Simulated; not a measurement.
# SnTePt: one candidate of a structure search, part 2 of 2

Where does this trial cell of SnTePt go when cell and atoms are let free?

DFT PBE, scalar-relativistic, plane waves, PAW. The steps go on from the part before.

### 4 Full relaxation

The end of the coarse run is made exact in the group found at a tolerance of 0.06 Å and reduced to its primitive cell.

input.yaml reads:

```yaml
crystal:
  lattice:
    - [4.0339634756, 0.0, 0.0]
    - [0.0, 4.0339634756, 0.0]
    - [0.0, 0.0, 5.1250931872]
  atoms:
    - { symbol: Sn, position: [0.5, 0.5, 0.5] }
    - { symbol: Te, position: [0.0, 0.0, 0.0] }
    - { symbol: Pt, position: [0.5, 0.5, 0.0] }
basis:
  ecutwfc: 420
kpoints:
  mp_grid: { grid: [12, 12, 10] }
hamiltonian:
  xc: pbe
scf:
  occupations: { method: gaussian, width: 0.1 }
output:
  forces: true
  stress: true
  eigenvalues: true
  write_density: true
  write_potential: true
  elf: true
  volumetric_format: npy
relax:
  adjacent_minimum: "off"
  f_tol: 0.01
  max_steps: 80
  cell: { stress_tol: 0.05 }
```

Command:

```console
$ dft run input.yaml --threads 1 --pin off --max-ram 2560MiB --backend cpu --events-out ev --progress --plain --runs-dir out
```

What it wrote:

```text
Warning: RAYON_NUM_THREADS=1 ignored (pool sized by the plan → 1); use --threads N
Engine: dft, aarch64-unknown-linux-gnu
Pseudopotentials: kind: paw
Pseudopotential: Sn, paw, valence charge 14, recommended cutoff 420 eV (normal), Sn.paw
Pseudopotential: Te, paw, valence charge 16, recommended cutoff 420 eV (normal), Te.paw
Pseudopotential: Pt, paw, valence charge 18, recommended cutoff 420 eV (normal), Pt.paw
Functional definition: PBE
  parameter kappa = 0.804
  parameter beta = 0.06672455060314922
  exchange = pbe_x(kappa = kappa, mu = beta*pi^2/3)
  correlation = pbe_c(beta = beta)
Crystal: 3 atoms, lattice volume = 83.400 Å³
Basis set: ecut = 420 eV, 1617 PW (Γ), exchange–correlation on 54×54×72 points (8 copies of the dense FFT grid, shifted against one another)
Bands: 29, of which v1, the nominal top of the filled ones, is band 24 counted from 1 (23 counted from 0)
Symmetry: 16 space group operations
Space group: P4/mmm (ITA 123), of the structure as read, at distance tolerance 4.4e-5 Å
k-points: 168 of 1440
Non-local potential: Sn, projectors of the file, l = 0: 2, l = 1: 2, l = 2: 2, l = 3: 2
Non-local potential: Te, projectors of the file, l = 0: 2, l = 1: 2, l = 2: 2, l = 3: 2
Non-local potential: Pt, projectors of the file, l = 0: 3, l = 1: 2, l = 2: 2, l = 3: 1
PAW form: soft (Blöchl's): semilocal exchange-correlation on the pseudo side does not see the compensation charge
PAW one-centre angular grid: Sn, 590 points (default); XC on 64 Gauss nodes
PAW one-centre angular grid: Te, 590 points (default); XC on 64 Gauss nodes
PAW one-centre angular grid: Pt, 590 points (default); XC on 64 Gauss nodes
Initial density: superposition of atomic densities (neutral atoms: chi_scale 0, normalization atom), corrected by the library's trained network
Initial wavefunctions: pseudopotential atomic-orbital guess
Functional: x = pbe(κ = 0.804, μ = 0.2195149727645171), c = pbe(β = 0.06672455060314922)
SCF iter   1: F=—  HF=-25527.217562 eV  |F-HF|=—  |Δ(HF+E_count)|=         —  Δρ=6.50e-3  dr2=4.53e-2  ethr=1.77e-3  ⟨swp⟩=6.1  Hψ=20800  notcnv=0
preconditioner: auto → Kerker (q_TF=auto, 2.488 Å⁻¹)  [metal: Δε(μ)=0.018 eV  Ē_g=13.337 eV  σ=0.100 eV  W_gap=0.10  n_scr=20 (ndim 8)  ℏωp=22.3 eV  f_vac=0.009  D(μ)=1.15/eV (n_scr^D=6)]
SCF iter   2: F=—  HF=-25527.210024 eV  |F-HF|=—  |Δ(HF+E_count)|=   7.54e-3  Δρ=2.58e-3  dr2=4.82e-3  ethr=9.44e-5  ⟨swp⟩=1.7  Hψ=6655  notcnv=0
SCF iter   3: F=—  HF=-25527.209075 eV  |F-HF|=—  |Δ(HF+E_count)|=   9.49e-4  Δρ=1.05e-3  dr2=1.26e-3  ethr=1.00e-5  ⟨swp⟩=2.1  Hψ=6757  notcnv=0  defer=1
SCF iter   4: F=—  HF=-25527.208817 eV  |F-HF|=—  |Δ(HF+E_count)|=   2.58e-4  Δρ=2.90e-4  dr2=1.66e-4  ethr=2.62e-6  ⟨swp⟩=2.0  Hψ=6424  notcnv=0  defer=1
SCF iter   5: F=—  HF=-25527.208805 eV  |F-HF|=—  |Δ(HF+E_count)|=   1.23e-5  Δρ=1.12e-4  dr2=1.69e-5  ethr=3.47e-7  ⟨swp⟩=2.2  Hψ=6505  notcnv=0  defer=1
SCF iter   6: F=—  HF=-25527.208789 eV  |F-HF|=—  |Δ(HF+E_count)|=   1.55e-5  Δρ=4.16e-5  dr2=2.66e-6  ethr=3.51e-8  ⟨swp⟩=2.3  Hψ=7162  notcnv=0  defer=1
SCF iter   7: F=—  HF=-25527.208789 eV  |F-HF|=—  |Δ(HF+E_count)|=   3.54e-7  Δρ=1.69e-5  dr2=3.41e-7  ethr=5.53e-9  ⟨swp⟩=2.1  Hψ=7363  notcnv=0  defer=1
SCF iter   8: F=-25527.208790 eV  HF=-25527.208790 eV  |F-HF|=1.95e-8  |Δ(HF+E_count)|=   1.07e-7  Δρ=6.24e-6  dr2=4.48e-8  ethr=2.08e-10  ⟨swp⟩=12.7  Hψ=35278  notcnv=0
SCF 1 converged in 8 iterations: F = -25527.208790 eV  dr2 = 4.48e-8
relax step   1: F+E_penalty+E_count = -25527.20878950 eV  Δ(F+E_penalty+E_count) = +0.000e0 eV  max|allowed force component| = 3.029e-28 eV/Å  Δτ_max = 0.0000 Å  P = -0.021 GPa  Ω = 83.400 Å³  (8 SCF iters, dr2 threshold 1.00e-7 eV, accepted)
Crystal: 3 atoms, lattice volume = 82.580 Å³
Basis set: ecut = 420 eV, 1609 PW (Γ), exchange–correlation on 54×54×72 points (8 copies of the dense FFT grid, shifted against one another)
Initial density: handed on by an earlier stage of this run
Initial wavefunctions: those handed on with the density
iter 1 solved again at ethr=8.96e-6 eV; its pass at ethr=3.10e-3 eV (dr2=4.30e-3 eV) is discarded
SCF iter   1: F=—  HF=-25527.228723 eV  |F-HF|=—  |Δ(HF+E_count)|=         —  Δρ=2.04e-3  dr2=4.20e-3  ethr=8.96e-6  ⟨swp⟩=1.7  Hψ=27471  notcnv=0
preconditioner: auto → Kerker (q_TF=auto, 2.492 Å⁻¹)  [metal: Δε(μ)=0.013 eV  Ē_g=13.377 eV  σ=0.100 eV  W_gap=0.07  n_scr=20 (ndim 8)  ℏωp=22.4 eV  f_vac=0.005  D(μ)=1.31/eV (n_scr^D=6)]
SCF iter   2: F=—  HF=-25527.228163 eV  |F-HF|=—  |Δ(HF+E_count)|=   5.61e-4  Δρ=1.16e-3  dr2=1.29e-3  ethr=8.74e-6  ⟨swp⟩=1.0  Hψ=4872  notcnv=0
SCF iter   3: F=—  HF=-25527.227918 eV  |F-HF|=—  |Δ(HF+E_count)|=   2.45e-4  Δρ=3.25e-4  dr2=2.04e-4  ethr=2.70e-6  ⟨swp⟩=1.2  Hψ=4921  notcnv=0
SCF iter   4: F=—  HF=-25527.227868 eV  |F-HF|=—  |Δ(HF+E_count)|=   5.03e-5  Δρ=1.16e-4  dr2=1.67e-5  ethr=4.25e-7  ⟨swp⟩=2.0  Hψ=5596  notcnv=0
SCF iter   5: F=—  HF=-25527.227870 eV  |F-HF|=—  |Δ(HF+E_count)|=   2.15e-6  Δρ=3.39e-5  dr2=1.67e-6  ethr=3.47e-8  ⟨swp⟩=2.0  Hψ=6532  notcnv=0
SCF iter   6: F=-25527.227870 eV  HF=-25527.227870 eV  |F-HF|=9.04e-8  |Δ(HF+E_count)|=   3.11e-7  Δρ=1.18e-5  dr2=2.82e-7  ethr=6.25e-10  ⟨swp⟩=11.5  Hψ=37644  notcnv=0
SCF 2 converged in 6 iterations: F = -25527.227870 eV  dr2 = 2.82e-7
relax step   2: F+E_penalty+E_count = -25527.22787019 eV  Δ(F+E_penalty+E_count) = -1.908e-2 eV  max|allowed force component| = 4.207e-30 eV/Å  Δτ_max = 0.0000 Å  P = +0.131 GPa  Ω = 82.580 Å³  energy of the carried Pulay correction = +1.041e-4 eV  (6 SCF iters, dr2 threshold 3.00e-7 eV, accepted)
Crystal: 3 atoms, lattice volume = 82.813 Å³
iter 1 solved again at ethr=7.47e-7 eV; its pass at ethr=3.10e-3 eV (dr2=3.59e-4 eV) is discarded
SCF iter   1: F=—  HF=-25527.228610 eV  |F-HF|=—  |Δ(HF+E_count)|=         —  Δρ=6.23e-4  dr2=2.65e-4  ethr=7.47e-7  ⟨swp⟩=3.0  Hψ=25445  notcnv=0
preconditioner: auto → Kerker (q_TF=auto, 2.491 Å⁻¹)  [metal: Δε(μ)=0.031 eV  Ē_g=13.353 eV  σ=0.100 eV  W_gap=0.17  n_scr=20 (ndim 8)  ℏωp=22.3 eV  f_vac=0.005  D(μ)=1.29/eV (n_scr^D=6)]
SCF iter   2: F=—  HF=-25527.228545 eV  |F-HF|=—  |Δ(HF+E_count)|=   6.41e-5  Δρ=3.12e-4  dr2=6.05e-5  ethr=5.51e-7  ⟨swp⟩=2.0  Hψ=5422  notcnv=0
SCF iter   3: F=—  HF=-25527.228538 eV  |F-HF|=—  |Δ(HF+E_count)|=   7.83e-6  Δρ=1.21e-4  dr2=1.32e-5  ethr=1.26e-7  ⟨swp⟩=1.1  Hψ=4886  notcnv=0
SCF iter   4: F=—  HF=-25527.228536 eV  |F-HF|=—  |Δ(HF+E_count)|=   1.84e-6  Δρ=3.06e-5  dr2=1.29e-6  ethr=2.74e-8  ⟨swp⟩=2.2  Hψ=6926  notcnv=0
SCF iter   5: F=-25527.228536 eV  HF=-25527.228536 eV  |F-HF|=1.01e-9  |Δ(HF+E_count)|=   1.06e-7  Δρ=8.50e-6  dr2=8.06e-8  ethr=6.25e-10  ⟨swp⟩=11.0  Hψ=36295  notcnv=0
SCF 3 converged in 5 iterations: F = -25527.228536 eV  dr2 = 8.06e-8
relax step   3: F+E_penalty+E_count = -25527.22853590 eV  Δ(F+E_penalty+E_count) = -6.657e-4 eV  max|allowed force component| = 1.394e-29 eV/Å  Δτ_max = 0.0000 Å  P = -0.141 GPa  Ω = 82.813 Å³  energy of the carried Pulay correction = +8.527e-6 eV  (5 SCF iters, dr2 threshold 3.00e-7 eV, accepted)
Crystal: 3 atoms, lattice volume = 82.490 Å³
iter 1 solved again at ethr=6.07e-7 eV; its pass at ethr=3.10e-3 eV (dr2=2.92e-4 eV) is discarded
SCF iter   1: F=—  HF=-25527.228742 eV  |F-HF|=—  |Δ(HF+E_count)|=         —  Δρ=3.55e-4  dr2=2.21e-4  ethr=6.07e-7  ⟨swp⟩=2.8  Hψ=24722  notcnv=0
preconditioner: auto → Kerker (q_TF=auto, 2.493 Å⁻¹)  [metal: Δε(μ)=0.004 eV  Ē_g=13.367 eV  σ=0.100 eV  W_gap=0.02  n_scr=20 (ndim 8)  ℏωp=22.4 eV  f_vac=0.005  D(μ)=1.29/eV (n_scr^D=6)]
SCF iter   2: F=—  HF=-25527.228713 eV  |F-HF|=—  |Δ(HF+E_count)|=   2.92e-5  Δρ=1.68e-4  dr2=4.20e-5  ethr=4.61e-7  ⟨swp⟩=1.5  Hψ=5053  notcnv=0
SCF iter   3: F=—  HF=-25527.228676 eV  |F-HF|=—  |Δ(HF+E_count)|=   3.68e-5  Δρ=6.48e-5  dr2=9.73e-6  ethr=8.75e-8  ⟨swp⟩=1.4  Hψ=5163  notcnv=0
SCF iter   4: F=—  HF=-25527.228675 eV  |F-HF|=—  |Δ(HF+E_count)|=   1.76e-6  Δρ=2.04e-5  dr2=6.26e-7  ethr=2.03e-8  ⟨swp⟩=1.9  Hψ=5989  notcnv=0
SCF iter   5: F=-25527.228675 eV  HF=-25527.228675 eV  |F-HF|=1.34e-8  |Δ(HF+E_count)|=   2.40e-8  Δρ=6.16e-6  dr2=5.57e-8  ethr=1.68e-10  ⟨swp⟩=8.1  Hψ=34672  notcnv=0
SCF 4 converged in 5 iterations: F = -25527.228675 eV  dr2 = 5.57e-8
relax step   4: F+E_penalty+E_count = -25527.22867455 eV  Δ(F+E_penalty+E_count) = -1.387e-4 eV  max|allowed force component| = 8.789e-29 eV/Å  Δτ_max = 0.0000 Å  P = +0.107 GPa  Ω = 82.490 Å³  energy of the carried Pulay correction = +8.777e-5 eV  (5 SCF iters, dr2 threshold 8.06e-8 eV, accepted)
Crystal: 3 atoms, lattice volume = 82.626 Å³
iter 1 solved again at ethr=9.11e-8 eV; its pass at ethr=3.10e-3 eV (dr2=4.37e-5 eV) is discarded
SCF iter   1: F=—  HF=-25527.228733 eV  |F-HF|=—  |Δ(HF+E_count)|=         —  Δρ=1.43e-4  dr2=3.58e-5  ethr=9.11e-8  ⟨swp⟩=2.8  Hψ=24671  notcnv=0
preconditioner: auto → Kerker (q_TF=auto, 2.492 Å⁻¹)  [metal: Δε(μ)=0.027 eV  Ē_g=13.359 eV  σ=0.100 eV  W_gap=0.15  n_scr=20 (ndim 8)  ℏωp=22.4 eV  f_vac=0.005  D(μ)=1.28/eV (n_scr^D=6)]
SCF iter   2: F=—  HF=-25527.228702 eV  |F-HF|=—  |Δ(HF+E_count)|=   3.12e-5  Δρ=6.47e-5  dr2=5.96e-6  ethr=7.45e-8  ⟨swp⟩=1.7  Hψ=5207  notcnv=0
SCF iter   3: F=—  HF=-25527.228701 eV  |F-HF|=—  |Δ(HF+E_count)|=   9.57e-7  Δρ=2.58e-5  dr2=1.35e-6  ethr=1.24e-8  ⟨swp⟩=1.3  Hψ=5112  notcnv=0
SCF iter   4: F=—  HF=-25527.228700 eV  |F-HF|=—  |Δ(HF+E_count)|=   2.78e-7  Δρ=6.74e-6  dr2=6.43e-8  ethr=2.81e-9  ⟨swp⟩=2.0  Hψ=6083  notcnv=0
SCF iter   5: F=-25527.228700 eV  HF=-25527.228700 eV  |F-HF|=1.24e-9  |Δ(HF+E_count)|=  4.44e-10  Δρ=2.12e-6  dr2=5.91e-9  ethr=8.85e-11  ⟨swp⟩=9.0  Hψ=30279  notcnv=0
SCF 5 converged in 5 iterations: F = -25527.228700 eV  dr2 = 5.91e-9
relax step   5: F+E_penalty+E_count = -25527.22870045 eV  Δ(F+E_penalty+E_count) = -2.590e-5 eV  max|allowed force component| = 4.207e-30 eV/Å  Δτ_max = 0.0000 Å  P = -0.000 GPa  Ω = 82.626 Å³  energy of the carried Pulay correction = +5.354e-5 eV  (5 SCF iters, dr2 threshold 4.25e-8 eV, accepted)
Initial wavefunctions: pseudopotential atomic-orbital guess (no wavefunctions were taken with the density)
iter 1 solved again at ethr=1.07e-7 eV; its pass at ethr=3.10e-3 eV (dr2=5.14e-5 eV) is discarded
SCF iter   1: F=—  HF=-25527.228553 eV  |F-HF|=—  |Δ(HF+E_count)|=         —  Δρ=1.05e-4  dr2=4.16e-7  ethr=1.07e-7  ⟨swp⟩=4.0  Hψ=34164  notcnv=0
preconditioner: auto → Kerker (q_TF=auto, 2.492 Å⁻¹)  [metal: Δε(μ)=0.027 eV  Ē_g=13.360 eV  σ=0.100 eV  W_gap=0.15  n_scr=20 (ndim 8)  ℏωp=22.4 eV  f_vac=0.005  D(μ)=1.28/eV (n_scr^D=6)]
SCF iter   2: F=—  HF=-25527.228609 eV  |F-HF|=—  |Δ(HF+E_count)|=   5.62e-5  Δρ=5.34e-5  dr2=1.02e-7  ethr=8.66e-10  ⟨swp⟩=2.1  Hψ=8490  notcnv=0
SCF iter   3: F=—  HF=-25527.228636 eV  |F-HF|=—  |Δ(HF+E_count)|=   2.69e-5  Δρ=2.84e-6  dr2=1.92e-9  ethr=2.12e-10  ⟨swp⟩=2.0  Hψ=8917  notcnv=0
SCF iter   4: F=—  HF=-25527.228636 eV  |F-HF|=—  |Δ(HF+E_count)|=   3.50e-8  Δρ=5.03e-7  dr2=4.06e-10  ethr=3.99e-12  ⟨swp⟩=2.0  Hψ=8741  notcnv=0
SCF iter   5: F=—  HF=-25527.228636 eV  |F-HF|=—  |Δ(HF+E_count)|=  1.67e-10  Δρ=2.84e-7  dr2=1.04e-10  ethr=1.00e-12  ⟨swp⟩=2.8  Hψ=7418  notcnv=0
SCF iter   6: F=—  HF=-25527.228636 eV  |F-HF|=—  |Δ(HF+E_count)|=  5.09e-11  Δρ=1.34e-7  dr2=3.64e-11  ethr=1.00e-12  ⟨swp⟩=7.5  Hψ=24005  notcnv=0
SCF iter   7: F=-25527.228636 eV  HF=-25527.228636 eV  |F-HF|=1.09e-11  |Δ(HF+E_count)|=  7.28e-12  Δρ=4.70e-8  dr2=4.09e-12  ethr=1.00e-12  ⟨swp⟩=6.0  Hψ=20688  notcnv=0
SCF 6 converged in 7 iterations: F = -25527.228636 eV  dr2 = 4.09e-12
relax step   6: F+E_penalty+E_count = -25527.22863620 eV  Δ(F+E_penalty+E_count) = +6.425e-5 eV  max|allowed force component| = 6.311e-30 eV/Å  Δτ_max = 0.0000 Å  P = -0.003 GPa  Ω = 82.626 Å³  stress off target by 1.05e-2 GPa  SCF on the basis re-selected at this cell (its energy is not comparable with the rows above)  (7 SCF iters)
basis re-selected at this cell: Δ(F+E_penalty+E_count) = +6.425e-5 eV, ΔP = -0.003 GPa vs the last step (what re-selecting the basis moved, of the pressure what is left beyond the Pulay correction that the steps carried, after the strain that the cell walked since its last selection, with what the two solves' SCF thresholds leave and, on support functions, any second-order correction that the steps lacked; it is no measure of the basis error at this ecutwfc). This SCF's stress stands 1.05e-2 GPa from its target on what of the cell is left free (relax.cell.stress_tol is 5.00e-2 GPa) and its largest allowed force component is 6.31e-30 eV/Å (relax.f_tol is 1.00e-2 eV/Å): within both
SCF converged after 7 iterations
Free energy (F): -25527.228636 eV
Harris-Foulkes:  -25527.228636 eV  (|F-HF|=1.09e-11)
Internal energy: -25527.222213 eV  (E = F + TS)
E sigma→0 (E₀):  -25527.225425 eV
Entropy (-TS):   -0.006423 eV (-2.141 meV/atom)
Fermi energy:    11.140058 eV
--- Per-component energies (eV) ---
  E_band       = -653.026989
  E_kinetic    = 1005.001420
  E_local      = -4873.882661  (includes V_loc(G=0)·N_el)
  E_nonlocal   = -142.431310
  E_hartree    = 2442.091569
  E_xc         = -768.270674
  E_vxc        = -502.329629  (∫ρ·V_xc dr)
  E_paw        = -18252.450484  (= ΣΔE_a)
  E_vpaw       = -1023.567894  (= ΣTr[D̂ρ^β])
  E_aug_tail   = 0.000009  (compensation charges beyond the density's cutoff)
  E_ewald      = -4937.280083
  E_smearing   = -0.006423  (= −TS)
  E_closure    = 0.000000  (closes the sum)
  Σ components = -25527.228636   (vs F -25527.228636, Δ=0.00e0)
--- Forces (eV/Å), atoms counted from 1 ---
  atom   1  Sn     0.00000000     0.00000000     0.00000000
  atom   2  Te     0.00000000     0.00000000     0.00000000
  atom   3  Pt     0.00000000     0.00000000     0.00000000
  max |Σ_I F_I| component: 1.89e-29 eV/Å
--- Stress (GPa, compression-positive) ---
        0.000650       0.000000       0.000000
        0.000000       0.000650       0.000000
        0.000000       0.000000      -0.010467
  P = ⅓ Tr σ = -0.0031 GPa (-0.031 kbar)
--- Band table (eV; the first three rows and the last of 168) ---
  k-point 0: bands = ["-87.0745", "-41.4418", "-41.2862", "-41.2862", "-26.0707", "-26.0694", "-25.9685", "-25.9685", "-25.9414", "-10.7793", "-10.7466", "-10.6711", "-10.6116", "-10.6116", "-1.2760", "3.0580", "7.4091", "7.5685", "8.1033", "8.2824", "8.2824", "9.3312", "9.3312", "9.6952", "12.1023", "13.1524", "14.0144", "14.0144", "16.9279"]
  k-point 1: bands = ["-87.0745", "-41.4420", "-41.2862", "-41.2862", "-26.0707", "-26.0694", "-25.9685", "-25.9685", "-25.9414", "-10.7793", "-10.7466", "-10.6669", "-10.6112", "-10.6112", "-1.2587", "3.0492", "7.2662", "7.5696", "8.1032", "8.2443", "8.2443", "9.3671", "9.3671", "9.7634", "11.9614", "13.3471", "14.0241", "14.0241", "16.9245"]
  k-point 2: bands = ["-87.0745", "-41.4424", "-41.2862", "-41.2862", "-26.0707", "-26.0694", "-25.9685", "-25.9685", "-25.9414", "-10.7793", "-10.7466", "-10.6559", "-10.6103", "-10.6103", "-1.2123", "3.0251", "6.9419", "7.5727", "8.1029", "8.1544", "8.1544", "9.4516", "9.4516", "9.8907", "11.6356", "13.9204", "14.0473", "14.0473", "16.9149"]
  k-point 167: bands = ["-87.0744", "-41.4431", "-41.2887", "-41.2887", "-26.0710", "-26.0637", "-25.9695", "-25.9695", "-25.9389", "-10.7612", "-10.7398", "-10.6151", "-10.6151", "-10.6133", "0.0091", "4.9288", "6.3596", "7.1182", "7.1182", "7.2093", "7.2093", "8.9355", "8.9605", "9.1417", "9.6530", "11.3579", "11.3579", "18.2717", "19.9340"]
--- Relaxed structure (5 steps of the walk, 5 accepted, 1 SCFs on fresh bases) ---
  F+E_penalty+E_count = -25527.22863620 eV   max|allowed force component| = 6.311e-30 eV/Å   (the final SCF, on the basis selected at the relaxed cell)
  cell:  # Å, volume = 82.6261 Å³
    - [3.973497734625998, -4.445533555886974e-35, 0.0]
    - [-7.557407045007855e-34, 3.973497734625998, 0.0]
    - [0.0, 0.0, 5.233249722688953]
  atoms:
    - { symbol: Sn, position: [0.5, 0.5, 0.5] }
    - { symbol: Te, position: [-6.367580976956557e-34, -9.517491433899435e-35, 0.0] }
    - { symbol: Pt, position: [0.5, 0.5, 0.0] }
```

Wall time 2.4 min (1 thread of Arm Neoverse V2, shared host); peak memory 0.59 GiB.

Relaxation path:

```csv
step,energy from step 1 (eV/cell),largest force component (eV/Å),pressure (GPa),volume (Å³)
1,0.0000,0.0000,-0.02,83.40
2,-0.0191,0.0000,0.13,82.58
3,-0.0197,0.0000,-0.14,82.81
4,-0.0199,0.0000,0.11,82.49
5,-0.0199,0.0000,0.00,82.63
6,-0.0198,0.0000,0.00,82.63
```

Step 1 is the start. Step 6 repeats the geometry before it on a plane-wave basis chosen anew for that cell, so its energy need not be comparable with the rows above.

|  | before | after | change |
| --- | --- | --- | --- |
| a (Å) | 4.034 | 3.973 | -1.5 % |
| b (Å) | 4.034 | 3.973 | -1.5 % |
| c (Å) | 5.125 | 5.233 | +2.1 % |
| volume (Å³/atom) | 27.80 | 27.54 | -0.9 % |
| shortest distance (Å) | 2.563 | 2.617 | +2.1 % |
| space group (0.01 Å) | P4/mmm | P4/mmm | same |

Forces and stress were held to the start's 16 operations: a distortion of lower symmetry was not tested.

Density in a lattice plane of the grid's cell (edges 3.97 and 5.23 Å, at 0.500 of the third edge), which holds Sn and Pt.

Ten even steps from ' ' (0.04 e/Å³) to '@' (15.82 e/Å³):
```
            ::==++**++==::          
            ..::------::..          
                ......              
                                    
                                    
                                    
                                    
              ..::--::..            
            ..--++##++--..          
            ..==##@@##==..          
            ..--++##++--..          
              ..::--::..            
                                    
                                    
                                    
                                    
                ......              
            ..::------::..          
            ::==++**++==::          
          ..::++**##**++::..        
```
Columns run along the first of these edges and rows up along the second, over one cell in 18 and 20 even steps from the bottom left corner. Atoms in the plane (fractional): Sn at (0.50, 0.50), Pt at (0.50, 0.00).

ELF in the same plane.

Ten even steps from ' ' (0.00) to '@' (0.68):
```
....::--==**%%@@@@@@@@@@%%**==--::..
....::--==++##%%@@@@@@%%##++==--::..
  ..::--====++++******++++====--::..
  ....::--==================--::....
    ..::==++++++++++++++++++==::..  
  ....--==++++++++++++++++++==--....
....::====++======--======++====::..
....--========--......--========--..
..::--======--..      ..--======--::
..::--======--          --======--::
..::--======--..      ..--======--::
....--========--......--========--..
....::====++======--======++====::..
  ....--==++++++++++++++++++==--....
    ..::==++++++++++++++++++==::..  
  ....::--==================--::....
  ..::--====++++******++++====--::..
....::--==++##%%@@@@@@%%##++==--::..
....::--==**%%@@@@@@@@@@%%**==--::..
....::--==**%%@@@@@@@@@@%%**==--::..
```
Columns run along the first of these edges and rows up along the second, over one cell in 18 and 20 even steps from the bottom left corner. Atoms in the plane (fractional): Sn at (0.50, 0.50), Pt at (0.50, 0.00).

Both are smooth fields of the valence electrons: close to the nuclei they are not physical.

Maxima of ELF outside the ion cores: 0.76 beside Te, off the lines to its neighbours, 1.4 Å from Te.

### 5 What came out

This closing draws on all 2 parts. Changes of volume or cell count from the first structure of part 1.

```
                              quantity                                                                      value
symmetry at the end (tolerance 0.05 Å)                                               space group P4/mmm (No. 123)
                     conventional cell  a = 3.973 Å, b = 3.973 Å, c = 5.233 Å, α = 90.00°, β = 90.00°, γ = 90.00°
                                volume                                                              27.54 Å³/atom
     energy over the elements, grey Sn                                                              -0.01 eV/atom
                       gap on the mesh                                                               none (metal)
```

**Reading.** The space group P4/mmm (No. 123) is kept, and the volume per atom shrinks by 11.1 % from the first guess. The formation energy of this structure is too near zero to say whether it is bound against the elements. No finished test with a distortion of lower symmetry is shown, so the end may be a saddle point. Spin-orbit coupling is left out for Pt, Te.
